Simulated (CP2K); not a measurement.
# CH7BPS− (SMILES CS[BH2-]P): MNDO

Aim: the energy change on altering one bond length of CH7BPS− at MNDO, from 2 runs. 

The results are computed with CP2K 2026.2.

3 further runs of the same task are left out: 3 set aside as unsound or not needed.

**1. The structure to begin with**

CH7BPS−: 11 atoms, total charge -1, spin state singlet. As SMILES, `CS[BH2-]P`. Geometry: relaxed at GFN2-xTB. This is one conformer, not always the lowest.

Bond lengths: C1–S2 1.819 Å, S2–B3 1.929 Å, B3–P4 1.993 Å, C1–H5 1.090 Å, C1–H6 1.089 Å, C1–H7 1.087 Å, B3–H8 1.198 Å, B3–H9 1.202 Å, P4–H10 1.384 Å, P4–H11 1.383 Å. Some angles: C1–S2–B3 99.2°, S2–B3–P4 110.5°, S2–C1–H5 109.1°, S2–C1–H6 109.3°, S2–C1–H7 108.5°, S2–B3–H8 106.9°, S2–B3–H9 108.3°, P4–B3–H8 107.4°, P4–B3–H9 109.8°, B3–P4–H10 99.4°.

**2. The energy at MNDO**

Contents of molecule.xyz:

```xyz
11

C      0.147270     1.770950    -0.217990
S      0.469640     0.913130     1.353030
B     -0.249920    -0.821450     0.911960
P      0.774010    -1.639310    -0.590180
H      0.723090     1.292550    -1.010330
H     -0.915180     1.710030    -0.449380
H      0.449270     2.809920    -0.111370
H     -0.093560    -1.518990     1.873160
H     -1.400430    -0.683500     0.593270
H      0.109700    -1.061580    -1.658580
H     -0.013900    -2.771740    -0.693600
```

Contents of run.inp:

```
&GLOBAL
    PROJECT run
    RUN_TYPE ENERGY
    PRINT_LEVEL MEDIUM
&END GLOBAL

&FORCE_EVAL
    METHOD QUICKSTEP
    &DFT
        CHARGE -1
        &QS
            METHOD MNDO
            EPS_DEFAULT 1.0E-10
            &SE
                &COULOMB
                    CUTOFF [angstrom] 50
                    RC_RANGE [angstrom] 0
                &END COULOMB
                &EXCHANGE
                    CUTOFF [angstrom] 50
                    RC_RANGE [angstrom] 0
                &END EXCHANGE
            &END SE
        &END QS
        &POISSON
            PERIODIC NONE
            POISSON_SOLVER ANALYTIC
        &END POISSON
        ! SCF settings
        &SCF
            SCF_GUESS ATOMIC
            EPS_SCF 1.0E-07
            MAX_SCF 150
            ADDED_MOS 8
            &DIAGONALIZATION
                ALGORITHM STANDARD
            &END DIAGONALIZATION
            &MIXING
                METHOD DIRECT_P_MIXING
                ALPHA 0.4
            &END MIXING
        &END SCF
        ! extra output
        &PRINT
            &MOMENTS
                PERIODIC F
                REFERENCE COM
                MAX_MOMENT 1
            &END MOMENTS
            &MO ON
                ENERGIES T
                OCCUPATION_NUMBERS T
                NDIGITS 6
                &EACH
                    QS_SCF 0
                &END EACH
                ADD_LAST NUMERIC
            &END MO
            &HIRSHFELD OFF
            &END HIRSHFELD
        &END PRINT
    &END DFT
    ! atoms, cell and kinds
    &SUBSYS
        ! box in angstrom
        &CELL
            ABC 14.2 17.6 15.5
            PERIODIC NONE
        &END CELL
        &TOPOLOGY
            COORD_FILE_NAME molecule.xyz
            COORD_FILE_FORMAT XYZ
            &CENTER_COORDINATES
            &END CENTER_COORDINATES
        &END TOPOLOGY
    &END SUBSYS
&END FORCE_EVAL
```

Started as:

```sh
$ OMP_NUM_THREADS=1 cp2k.psmp -i run.inp -o run.out
```

Standard output:

```text
CP2K| version string:                                       CP2K version 2026.2
 CP2K| Input file name                                                   run.inp

 GLOBAL| Basis set file name                                           BASIS_SET
 GLOBAL| Potential file name                                           POTENTIAL
 GLOBAL| Coordinate file name                                       molecule.xyz
 GLOBAL| Method name                                                        CP2K
 GLOBAL| Project name                                                        run
 GLOBAL| Run type                                                         ENERGY
 GLOBAL| FFT library                                                       FFTW3
 GLOBAL| Diagonalization library                                       ScaLAPACK
 GLOBAL| Global print level                                               MEDIUM
 GLOBAL| Total number of message passing processes                             1
 GLOBAL| Number of threads for this process                                    1
 GLOBAL| CPU model name                                                  UNKNOWN

 CELL| Volume [angstrom^3]:                                          3873.760000
 CELL| Vector a [angstrom]:      14.200     0.000     0.000   |a| =    14.200000
 CELL| Vector b [angstrom]:       0.000    17.600     0.000   |b| =    17.600000
 CELL| Vector c [angstrom]:       0.000     0.000    15.500   |c| =    15.500000
 CELL| Angle (b,c), alpha [degree]:                                    90.000000
 CELL| Angle (a,c), beta  [degree]:                                    90.000000
 CELL| Angle (a,b), gamma [degree]:                                    90.000000
 CELL| Numerically orthorhombic:                                             YES
 CELL| Periodicity                                                          NONE

 GENERATE|  Preliminary Number of Bonds generated:                             0
 GENERATE|  Achieved consistency in connectivity generation.

                                   2008 - 2015

 SEMIEMPIRICAL|                             Coulomb Integral cutoff/taper values
 SEMIEMPIRICAL| Cutoff [a.u.]                                             94.486
 SEMIEMPIRICAL| Taper  [a.u.]                                             94.486
 SEMIEMPIRICAL| Range  [a.u.]                                              0.000

 SEMIEMPIRICAL|                            Exchange Integral cutoff/taper values
 SEMIEMPIRICAL| Cutoff [a.u.]                                             94.486
 SEMIEMPIRICAL| Taper  [a.u.]                                             94.486
 SEMIEMPIRICAL| Range  [a.u.]                                              0.000

 ATOMIC KIND INFORMATION

  1. Atomic kind: C                                     Number of atoms:       1

     Orbital Basis Set                                             Carbon_STO-6G

       Number of orbital shell sets:                                           2
       Number of orbital shells:                                               2
       Number of primitive Cartesian functions:                               12
       Number of Cartesian basis functions:                                    4
       Number of spherical basis functions:                                    4
       Norm type:                                                              2

     AE Potential information for                                         Carbon
       Gaussian exponent of the core charge distribution:               3.373250
       Electronic configuration (s p d ...):                       2   2   0   0

  2. Atomic kind: S                                     Number of atoms:       1

     Orbital Basis Set                                             Sulfur_STO-6G

       Number of orbital shell sets:                                           2
       Number of orbital shells:                                               2
       Number of primitive Cartesian functions:                               12
       Number of Cartesian basis functions:                                    4
       Number of spherical basis functions:                                    4
       Norm type:                                                              2

     AE Potential information for                                         Sulfur
       Gaussian exponent of the core charge distribution:               1.922338
       Electronic configuration (s p d ...):                       2   4   0   0

  3. Atomic kind: B                                     Number of atoms:       1

     Orbital Basis Set                                              Boron_STO-6G

       Number of orbital shell sets:                                           2
       Number of orbital shells:                                               2
       Number of primitive Cartesian functions:                               12
       Number of Cartesian basis functions:                                    4
       Number of spherical basis functions:                                    4
       Norm type:                                                              2

     AE Potential information for                                          Boron
       Gaussian exponent of the core charge distribution:               2.974420
       Electronic configuration (s p d ...):                       2   1   0   0

  4. Atomic kind: P                                     Number of atoms:       1

     Orbital Basis Set                                         Phosphorus_STO-6G

       Number of orbital shell sets:                                           2
       Number of orbital shells:                                               2
       Number of primitive Cartesian functions:                               12
       Number of Cartesian basis functions:                                    4
       Number of spherical basis functions:                                    4
       Norm type:                                                              2

     AE Potential information for                                     Phosphorus
       Gaussian exponent of the core charge distribution:               1.779993
       Electronic configuration (s p d ...):                       2   3   0   0

  5. Atomic kind: H                                     Number of atoms:       7

     Orbital Basis Set                                           Hydrogen_STO-6G

       Number of orbital shell sets:                                           1
       Number of orbital shells:                                               1
       Number of primitive Cartesian functions:                                6
       Number of Cartesian basis functions:                                    1
       Number of spherical basis functions:                                    1
       Norm type:                                                              2

     AE Potential information for                                       Hydrogen
       Gaussian exponent of the core charge distribution:              12.500000
       Electronic configuration (s p d ...):                       1   0   0   0

 MOLECULE KIND INFORMATION

 All atoms are their own molecule, skipping detailed information

 TOTAL NUMBERS AND MAXIMUM NUMBERS

  Total number of            - Atomic kinds:                                   5
                             - Atoms:                                         11
                             - Shell sets:                                    15
                             - Shells:                                        15
                             - Primitive Cartesian functions:                 90
                             - Cartesian basis functions:                     23
                             - Spherical basis functions:                     23

  Maximum angular momentum of the orbital basis functions:                     1

 MODULE QUICKSTEP: ATOMIC COORDINATES IN ANGSTROM

   Atom Kind Element         X             Y             Z       Z(eff)     Mass
      1    1 C     6      7.560480     10.551860      7.424720   4.0000  12.0107
      2    2 S    16      7.882850      9.694040      8.995740   6.0000  32.0650
      3    3 B     5      7.163290      7.959460      8.554670   3.0000  10.8110
[... 7 lines of this table left out ...]
     11    5 H     1      7.399310      6.009170      6.949110   1.0000   1.0079

 SCF PARAMETERS         Density guess:                                    ATOMIC
                        --------------------------------------------------------
                        max_scf:                                             150
                        max_scf_history:                                       0
                        max_diis:                                              4
                        --------------------------------------------------------
                        eps_scf:                                        1.00E-07
                        eps_scf_history:                                0.00E+00
                        eps_diis:                                       1.00E-01
                        eps_eigval:                                     1.00E-05
                        --------------------------------------------------------
                        level_shift [a.u.]:                             0.000000
                        added MOs                                         8    0
                        --------------------------------------------------------
                        Mixing method:                           DIRECT_P_MIXING
                        --------------------------------------------------------
                        No outer SCF

 PW_GRID| Information for grid number                                          1
 PW_GRID| Cutoff [a.u.]                                                      1.0
 PW_GRID| spherical cutoff:                                                   NO
 PW_GRID|   Bounds   1             -7       7                Points:          15
 PW_GRID|   Bounds   2             -7       7                Points:          15
 PW_GRID|   Bounds   3             -7       7                Points:          15
 PW_GRID| Volume element (a.u.^3)   7.746         Volume (a.u.^3)     26141.4286
 PW_GRID| Grid span                                                    FULLSPACE

 POISSON| Solver                                                        ANALYTIC
 POISSON| Periodicity                                                       NONE

 Extrapolation method: initial_guess

 Number of electrons:                                                         26
 Number of occupied orbitals:                                                 13
 Number of molecular orbitals:                                                21

 Number of orbital functions:                                                 23
 Number of independent orbital functions:                                     23

 SCF WAVEFUNCTION OPTIMIZATION

  Step     Update method      Time    Convergence         Total energy    Change
  ------------------------------------------------------------------------------
     1 P_Mix/Diag. 0.40E+00    0.0     0.81492809       -19.4432751382 -1.94E+01
     2 P_Mix/Diag. 0.40E+00    0.0     0.49430840       -21.2932093138 -1.85E+00
     3 P_Mix/Diag. 0.40E+00    0.0     0.29940598       -22.6727134590 -1.38E+00
     4 P_Mix/Diag. 0.40E+00    0.0     0.18200031       -23.6047196757 -9.32E-01
     5 P_Mix/Diag. 0.40E+00    0.0     0.11243328       -24.2049525175 -6.00E-01
     6 P_Mix/Diag. 0.40E+00    0.0     0.08531117       -24.5817593941 -3.77E-01
     7 DIIS/Diag.  0.85E-02    0.0     0.14005919       -24.8149574489 -2.33E-01
     8 P_Mix/Diag. 0.40E+00    0.0     0.00353028       -25.1825141341 -3.68E-01
     9 DIIS/Diag.  0.23E-03    0.0     0.00386785       -25.1825183883 -4.25E-06
    10 DIIS/Diag.  0.40E-03    0.0     0.00185191       -25.1825291869 -1.08E-05
    11 DIIS/Diag.  0.60E-03    0.0     0.00016188       -25.1825269445  2.24E-06
    12 DIIS/Diag.  0.57E-03    0.0     0.00013210       -25.1825272989 -3.54E-07
    13 DIIS/Diag.  0.59E-03    0.0     0.00477540       -25.1825270205  2.78E-07
    14 DIIS/Diag.  0.28E-04    0.0     0.00023124       -25.1825315395 -4.52E-06
    15 DIIS/Diag.  0.16E-04    0.0     0.00005353       -25.1825315588 -1.93E-08
    16 DIIS/Diag.  0.22E-05    0.0     0.00000941       -25.1825315624 -3.56E-09
    17 DIIS/Diag.  0.80E-06    0.0     0.00000285       -25.1825315625 -9.84E-11
    18 DIIS/Diag.  0.32E-06    0.0     0.00000106       -25.1825315625 -1.43E-11
    19 DIIS/Diag.  0.14E-06    0.0     0.00000023       -25.1825315625 -1.10E-12
    20 DIIS/Diag.  0.94E-07    0.0     0.00000011       -25.1825315625 -1.35E-13
    21 DIIS/Diag.  0.78E-07    0.0     0.00000013       -25.1825315625 -7.82E-14
    22 DIIS/Diag.  0.99E-07    0.0     0.00000020       -25.1825315625  7.82E-14
    23 DIIS/Diag.  0.64E-07    0.0     0.00000006       -25.1825315625 -7.82E-14

  *** SCF run converged in    23 steps ***

  Core-core repulsion energy [eV]:                           1429.74764897217096
  Core Hamiltonian energy [eV]:                             -1064.94458672493215
  Two-electron integral energy [eV]:                        -2100.10919014791762
  Electronic energy [eV]:                                   -2114.99918179889073

  Total energy [eV]:                                         -685.25153282672011

  Atomic reference energy [eV]:                               682.39973371699909
  Heat of formation [kcal/mol]:                               -65.76405498716170

 MO| EIGENVALUES AND OCCUPATION NUMBERS
 MO|
 MO|  Index      Eigenvalue [a.u.]        Eigenvalue [eV]             Occupation
 MO|      1              -0.986479             -26.843457               2.000000
 MO|      2              -0.653541             -17.783761               2.000000
 MO|      3              -0.559857             -15.234495               2.000000
[... 17 lines of this table left out ...]
 MO|     21               0.350430               9.535690               0.000000
 MO| Sum:                                                              26.000000
 MO| E(Fermi):           -0.147106 a.u.         -4.002953 eV
 MO| Band gap:            0.390638 a.u.         10.629807 eV

 POPULATION ANALYSIS

  # Atom   Element   Kind        Atomic population                    Net charge
       1      C         1                 4.011640                     -0.011640
       2      S         2                 6.168265                     -0.168265
       3      B         3                 3.286104                     -0.286104
[... 7 lines of this table left out ...]
      11      H         5                 1.108659                     -0.108659
 # Total charge                          26.000000                     -1.000000

 SE_DIPOLE| Dipole type                                             non-periodic
 SE_DIPOLE| Moment [a.u.]           0.05568930      -0.90494625       0.84607983
 SE_DIPOLE| Moment [Debye]          0.14154807      -2.30014371       2.15052021
 SE_DIPOLE| Derivative [a.u.]       0.00000000       0.00000000       0.00000000

 ENERGY| Total FORCE_EVAL ( QS ) energy [hartree]            -25.182531562488542

 MEMORY| Estimated peak process memory [MiB]                                 138

 -------------------------------------------------------------------------------
 ----                             MULTIGRID INFO                            ----
 -------------------------------------------------------------------------------
 total grid count     :          2970              cutoff [a.u.]            1.00

 -------------------------------------------------------------------------------
 -                                                                             -
 -                                T I M I N G                                  -
 -                                                                             -
 -------------------------------------------------------------------------------
 SUBROUTINE                       CALLS  ASD         SELF TIME        TOTAL TIME
                                MAXIMUM       AVERAGE  MAXIMUM  AVERAGE  MAXIMUM
 CP2K                                 1  1.0    0.004    0.004    0.066    0.066
 qs_energies                          1  2.0    0.000    0.000    0.053    0.053
 scf_env_do_scf                       1  3.0    0.000    0.000    0.050    0.050
 scf_env_do_scf_inner_loop           23  4.0    0.002    0.002    0.050    0.050
 qs_scf_new_mos                      23  5.0    0.000    0.000    0.034    0.034
 calculate_dm_sparse                 23  6.0    0.000    0.000    0.020    0.020
 cp_dbcsr_plus_fm_fm_t               23  7.0    0.000    0.000    0.020    0.020
 dbcsr_multiply_generic              23  8.0    0.001    0.001    0.015    0.015
 qs_ks_update_qs_env                 23  5.0    0.000    0.000    0.012    0.012
 rebuild_ks_matrix                   23  6.0    0.000    0.000    0.011    0.011
 build_se_fock_matrix                23  7.0    0.000    0.000    0.011    0.011
 build_fock_matrix_coulomb           23  8.0    0.002    0.002    0.008    0.008
 make_m2s                            46  9.0    0.000    0.000    0.007    0.007
 qs_init_subsys                       1  2.0    0.001    0.001    0.006    0.006
 dbcsr_complete_redistribute         69  8.3    0.003    0.003    0.005    0.005
 -------------------------------------------------------------------------------

 -------------------------------------------------------------------------------
```

Run time: 0.48 s. Hardware: 1 thread of Arm Neoverse N1, shared host; peak memory 0.14 GiB.

(Part 1 of 2 ends here.)
